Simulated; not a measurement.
# RuRh2: from a guess to a relaxed structure, part 2 of 2

Aim: relax a trial structure of RuRh2 and see where it ends.

DFT PBE, scalar-relativistic, plane waves, PAW.

## 4. Spin check on a coarse mesh

The input, input.yaml:

```yaml
crystal:
  lattice:
    - [3.4623309244, 0.0, 0.0]
    - [0.0, 3.4623309244, 0.0]
    - [0.0, 0.0, 4.7181211774]
  atoms:
    - { symbol: Ru, position: [0.0, 0.0, 0.5], spin: 1.0 }
    - { symbol: Rh, position: [0.5, 0.5, 0.5], spin: 1.0 }
    - { symbol: Rh, position: [0.0, 0.0, 0.0], spin: 1.0 }
basis:
  ecutwfc: 420
kpoints:
  mp_grid: { grid: [6, 6, 4] }
hamiltonian:
  xc: pbe
scf:
  occupations: { method: gaussian, width: 0.1 }
  lower_state_search: "off"
output:
  forces: true
  stress: true
  eigenvalues: true
  populations: true
magnetization:
  spin_polarized: true
```

Command:

```
$ dft run input.yaml --threads 1 --pin off --max-ram 2560MiB --backend cpu --events-out ev --progress --plain --runs-dir out
```

What it wrote, cut to the lines that bear on the results:

```text
[...]
SCF converged after 32 iterations
Magnetization: -0.0007 μB (24.9996 up, 25.0004 down)
Absolute magnetization: 0.0007 μB (∫|ρ↑−ρ↓|, with the PAW one-centre terms)
Spin contamination: 0.0000 ħ² per cell (⟨S²⟩ above its minimum at these occupations)
Per-site moments (μB) at R_I (Å): [(-0.0003493634220198825, 0.9731124928387499), (-0.00023375271744419904, 1.0098980410839902), (-5.0518049610010964e-5, 0.9731124928387499)]
Free energy (F): -18680.205288 eV
[...]
E sigma→0 (E₀):  -18680.189045 eV
Entropy (-TS):   -0.032487 eV (-10.829 meV/atom)
Fermi energy:    15.253117 eV
[...]
--- Forces (eV/Å), atoms counted from 1 ---
  atom   1  Ru    -0.00000000     0.00000000     0.00000000
  atom   2  Rh     0.00000000     0.00000000     0.00000000
  atom   3  Rh    -0.00000000     0.00000000     0.00000000
[...]
--- Stress (GPa, compression-positive) ---
       -0.013808       0.000000       0.000000
        0.000000      -0.013808       0.000000
        0.000000       0.000000      -0.033277
  P = ⅓ Tr σ = -0.0203 GPa (-0.203 kbar)
--- Band table (eV; the first three rows and the last of 60) ---
[...]
--- Löwdin populations: 3 sites ---
  site symbol       q [e]    m [muB]
     0     Ru     15.9780    -0.0004
     1     Rh     16.9370    -0.0002
     2     Rh     16.9039    -0.0001
  spilling = 0.003621 (of n_electrons = 50.000000)
```

It took 20 s on 1 thread of Arm Neoverse V1, shared host; peak memory 0.36 GiB.

By site:

```csv
atom,Löwdin electrons
Ru1,15.98
Rh2,16.94
Rh3,16.90
```

The Löwdin counts miss 0.18 of the 50 electrons, which the atomic orbitals do not span, so they are no charges.

The same cell is solved with trial moments on Rh and Ru. The largest site moment that stays is 0.00 μB and the cell's total 0.00 μB. The workflow keeps spin only above 0.25 μB on a site, so the next run goes without spin.

## 5. Full relaxation

The end of the coarse run is made exact in the group found at a tolerance of 0.06 Å and reduced to its primitive cell.

The input, input.yaml:

```yaml
crystal:
  lattice:
    - [3.4623309244, 0.0, 0.0]
    - [0.0, 3.4623309244, 0.0]
    - [0.0, 0.0, 4.7181211774]
  atoms:
    - { symbol: Ru, position: [0.0, 0.0, 0.5] }
    - { symbol: Rh, position: [0.5, 0.5, 0.5] }
    - { symbol: Rh, position: [0.0, 0.0, 0.0] }
basis:
  ecutwfc: 420
kpoints:
  mp_grid: { grid: [14, 14, 10] }
hamiltonian:
  xc: pbe
scf:
  occupations: { method: gaussian, width: 0.1 }
output:
  forces: true
  stress: true
  eigenvalues: true
  write_density: true
  write_potential: true
  elf: true
  volumetric_format: npy
relax:
  adjacent_minimum: "off"
  f_tol: 0.01
  max_steps: 80
  cell: { stress_tol: 0.05 }
```

Command:

```
$ dft run input.yaml --threads 1 --pin off --max-ram 2560MiB --backend cpu --events-out ev --progress --plain --runs-dir out
```

What it wrote, cut to the lines that bear on the results:

```text
Warning: RAYON_NUM_THREADS=1 ignored (pool sized by the plan → 1); use --threads N
[...]
[... 4 set-up lines as earlier in the session ...]
[...]
Crystal: 3 atoms, lattice volume = 56.560 Å³
Basis set: ecut = 420 eV, 1083 PW (Γ), exchange–correlation on 48×48×64 points (8 copies of the dense FFT grid, shifted against one another)
Bands: 30, of which v1, the nominal top of the filled ones, is band 25 counted from 1 (24 counted from 0)
[... 1 set-up line as earlier in the session ...]
Space group: P4/mmm (ITA 123), of the structure as read, at distance tolerance 3.8e-5 Å
k-points: 216 of 1960
[...]
SCF iter   1: F=—  HF=-18680.268389 eV  |F-HF|=—  |Δ(HF+E_count)|=         —  Δρ=1.73e-2  dr2=6.36e-2  ethr=1.77e-3  ⟨swp⟩=5.5  Hψ=23372  notcnv=0
[...]
--- Forces (eV/Å), atoms counted from 1 ---
  atom   1  Ru     0.00000000     0.00000000     0.00000000
  atom   2  Rh     0.00000000     0.00000000     0.00000000
  atom   3  Rh    -0.00000000     0.00000000     0.00000000
[...]
--- Stress (GPa, compression-positive) ---
       -0.049425       0.000000       0.000000
        0.000000      -0.049425       0.000000
        0.000000       0.000000      -0.020519
  P = ⅓ Tr σ = -0.0398 GPa (-0.398 kbar)
--- Band table (eV; the first three rows and the last of 216) ---
[...]
--- Relaxed structure (3 steps of the walk, 3 accepted, 1 SCFs on fresh bases) ---
  F+E_penalty+E_count = -18680.25375534 eV   max|allowed force component| = 2.590e-29 eV/Å   (the final SCF, on the basis selected at the relaxed cell)
  cell:  # Å, volume = 56.5128 Å³
    - [3.466109475730443, 0.0, 0.0]
    - [0.0, 3.466109475730443, 0.0]
    - [0.0, 0.0, 4.7039473895095245]
  atoms:
    - { symbol: Ru, position: [4.775767412940837e-37, 4.979473131976229e-38, 0.5] }
    - { symbol: Rh, position: [0.5, 0.5, 0.5] }
    - { symbol: Rh, position: [3.349827379693099e-37, -4.5267937563420253e-38, 0.0] }
```

Wall time 70 s (1 thread of Arm Neoverse V1, shared host); peak memory 0.54 GiB.

Relaxation path:

| step | energy from step 1 (eV/cell) | largest force component (eV/Å) | pressure (GPa) | volume (Å³) |
| --- | --- | --- | --- | --- |
| 1 | 0.0000 | 0.0000 | -0.21 | 56.56 |
| 2 | -0.0007 | 0.0000 | 0.03 | 56.48 |
| 3 | -0.0007 | 0.0000 | -0.04 | 56.51 |
| 4 | -0.0006 | 0.0000 | -0.04 | 56.51 |

Step 1 is the start. Step 4 repeats the geometry before it on a plane-wave basis chosen anew for that cell, so its energy need not be comparable with the rows above.

|  | before | after | change |
| --- | --- | --- | --- |
| a (Å) | 3.462 | 3.466 | +0.1 % |
| b (Å) | 3.462 | 3.466 | +0.1 % |
| c (Å) | 4.718 | 4.704 | -0.3 % |
| volume (Å³/atom) | 18.85 | 18.84 | -0.1 % |
| shortest distance (Å) | 2.359 | 2.352 | -0.3 % |
| space group (0.01 Å) | P4/mmm | P4/mmm | same |

The run keeps the 16 symmetry operations of the start, so it could not have lowered the symmetry.

Density in a lattice plane of the grid's cell (edges 3.47 and 4.70 Å, at 0.000 of the third edge), which holds Ru and Rh.

Ten even steps from '0' (0.08 e/Å³) to '9' (15.16 e/Å³):
```
775210000000001257
443100000000000134
211000000000000011
000000000000000000
000000000000000000
000000000000000000
211000000000000011
442100000000000124
654210000000001245
665310000000001356
654210000000001245
442100000000000124
211000000000000011
000000000000000000
000000000000000000
000000000000000000
211000000000000011
443100000000000134
775210000000001257
996310000000001369
```
Columns run along the first of these edges and rows up along the second, over one cell in 18 and 20 even steps from the bottom left corner. Atoms in the plane (fractional): Ru at (0.00, 0.50), Rh at (0.00, 0.00).

ELF in the same plane.

Values, 12 rows by 8 columns:
```
0.76 0.66 0.33 0.16 0.14 0.16 0.33 0.66
0.47 0.35 0.20 0.16 0.14 0.16 0.20 0.35
0.26 0.27 0.26 0.20 0.15 0.20 0.26 0.27
0.54 0.37 0.21 0.21 0.20 0.21 0.21 0.37
0.63 0.64 0.30 0.22 0.23 0.22 0.30 0.64
0.15 0.63 0.42 0.23 0.24 0.23 0.42 0.63
0.63 0.64 0.30 0.22 0.23 0.22 0.30 0.64
0.54 0.37 0.21 0.21 0.20 0.21 0.21 0.37
0.26 0.27 0.26 0.20 0.15 0.20 0.26 0.27
0.47 0.35 0.20 0.16 0.14 0.16 0.20 0.35
0.76 0.66 0.33 0.16 0.14 0.16 0.33 0.66
0.78 0.74 0.44 0.18 0.15 0.18 0.44 0.74
```
Columns run along the first of these edges and rows up along the second, over one cell in 8 and 12 even steps from the bottom left corner. Atoms in the plane (fractional): Ru at (0.00, 0.50), Rh at (0.00, 0.00).

Both are smooth fields of the valence electrons: close to the nuclei they are not physical.

## 6. Outcome

What follows sums up all 2 parts. Changes of volume or cell count from the first structure of part 1.

| quantity | value |
| --- | --- |
| symmetry at the end (tolerance 0.05 Å) | space group P4/mmm (No. 123) |
| conventional cell | a = 3.466 Å, b = 3.466 Å, c = 4.704 Å, α = 90.00°, β = 90.00°, γ = 90.00° |
| volume | 18.84 Å³/atom |
| energy over the elements | +1.41 eV/atom |
| gap on the mesh | none (metal) |

In words: The space group P4/mmm (No. 123) is kept, and the volume per atom grows by 24.0 % from the first guess. With a positive formation energy it can't be a ground state. No finished test with a distortion of lower symmetry is shown, so the end may be a saddle point. Other magnetic orders were not searched.
